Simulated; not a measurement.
# B10Pb: from a guess to a relaxed structure

Aim: relax a trial structure of B10Pb and see where it ends.

Program: an electronic-structure code. Level of theory: DFT PBE, scalar-relativistic, plane waves, PAW. These are calculated values, not measurements.

2 further runs of the same task are left out: 1 that didn't finish, 1 set aside as unsound or not needed.

## 1. Starting point

It takes space group P6/mmm (No. 191, hexagonal). The conventional cell has a = 4.475 Å, b = 4.475 Å, c = 6.519 Å, α = 90.00°, β = 90.00°, γ = 120.00°. Around B (site symmetry mm2) lie 2 B at 1.31 Å. B (site symmetry 3m) is surrounded by 13 B at 2.11 to 3.15 Å and 3 Pb at 3.03 Å. Pb (site symmetry 6/mmm) has 12 B at 3.03 Å in its first shell of neighbours.

Structure file:

```
B Pb
1.0
     4.47511    0.00000    0.00000
    -2.23756    3.87556    0.00000
     0.00000    0.00000    6.51900
B Pb
10 1
Cartesian
  3.3365 0.6574 0.0000
  2.2376 2.5608 0.0000
  1.1386 0.6574 0.0000
  -1.0989 3.2182 0.0000
  0.0000 1.3148 0.0000
  1.0989 3.2182 0.0000
  0.0000 2.5837 1.6840
  0.0000 2.5837 4.8350
  2.2376 1.2919 4.8350
  2.2376 1.2919 1.6840
  0.0000 0.0000 3.2595
```

A structure generator made this guess: random cell by space group and Wyckoff sites (P6/mmm, No. 191). Lengths come from tabulated atomic sizes and are only a guess.

## 2. Probe: one point on a coarse mesh

Contents of input.yaml:

```yaml
crystal:
  lattice:
    - [4.47511194, 0.0, 0.0]
    - [-2.23755597, 3.87556063, 0.0]
    - [0.0, 0.0, 6.5189951]
  atoms:
    - { symbol: B, position: [0.83037873, 0.16962127, 0.0] }
    - { symbol: B, position: [0.83037873, 0.66075747, 0.0] }
    - { symbol: B, position: [0.33924253, 0.16962127, 0.0] }
    - { symbol: B, position: [0.16962127, 0.83037873, 0.0] }
    - { symbol: B, position: [0.16962127, 0.33924253, 0.0] }
    - { symbol: B, position: [0.66075747, 0.83037873, 0.0] }
    - { symbol: B, position: [0.33333333, 0.66666667, 0.2583185] }
    - { symbol: B, position: [0.33333333, 0.66666667, 0.7416815] }
    - { symbol: B, position: [0.66666667, 0.33333333, 0.7416815] }
    - { symbol: B, position: [0.66666667, 0.33333333, 0.2583185] }
    - { symbol: Pb, position: [0.0, 0.0, 0.5] }
basis:
  ecutwfc: 420
kpoints:
  mp_grid: { grid: [6, 6, 4] }
hamiltonian:
  xc: pbe
scf:
  occupations: { method: gaussian, width: 0.1 }
  lower_state_search: "off"
output:
  forces: true
  stress: true
  eigenvalues: true
```

Command:

```console
> dft run input.yaml --threads 1 --pin off --max-ram 2560MiB --backend cpu --events-out ev --progress --plain --runs-dir out
```

What it wrote, shortened:

```text
Warning: RAYON_NUM_THREADS=1 ignored (pool sized by the plan → 1); use --threads N
[...]
Pseudopotentials: kind: paw
Pseudopotential: B, paw, valence charge 3, recommended cutoff 420 eV (normal), B.paw
Pseudopotential: Pb, paw, valence charge 14, recommended cutoff 420 eV (normal), Pb.paw
Functional definition: PBE
[...]
Crystal: 11 atoms, lattice volume = 113.063 Å³
Basis set: ecut = 420 eV, 2211 PW (Γ), exchange–correlation on 60×60×90 points (8 copies of the dense FFT grid, shifted against one another)
Bands: 33, of which v1, the nominal top of the filled ones, is band 22 counted from 1 (21 counted from 0)
Symmetry: 24 space group operations
Space group: P6/mmm (ITA 191), of the structure as read, at distance tolerance 4.8e-5 Å
[...]
Entropy (-TS):   -0.010645 eV (-0.968 meV/atom)
Fermi energy:    8.287232 eV
[...]
--- Forces (eV/Å), atoms counted from 1 ---
  atom   1  B    -12.98428038     7.49647777     0.00000000
  atom   2  B      0.00000000   -14.99295554    -0.00000000
  atom   3  B     12.98428038     7.49647777     0.00000000
  atom   4  B     12.98428038    -7.49647777    -0.00000000
  atom   5  B      0.00000000    14.99295554     0.00000000
  atom   6  B    -12.98428038    -7.49647777    -0.00000000
  atom   7  B      0.00000000     0.00000000    -1.17282615
  atom   8  B      0.00000000     0.00000000     1.17282615
[...]
--- Stress (GPa, compression-positive) ---
       71.425991       0.000000       0.000000
        0.000000      71.425991       0.000000
        0.000000       0.000000      -9.300307
  P = ⅓ Tr σ = 44.5172 GPa (445.172 kbar)
--- Band table (eV; the first three rows and the last of 21) ---
[...]
```

Run time: 11 s. Hardware: 1 thread of Arm Neoverse N1, shared host; peak memory 0.36 GiB.

From the probe: pressure 44.5 GPa, largest force 14.99 eV/Å, gap on this mesh none (metal). A cheap, loose relaxation comes first.

(Part 1 of 4 ends here.)
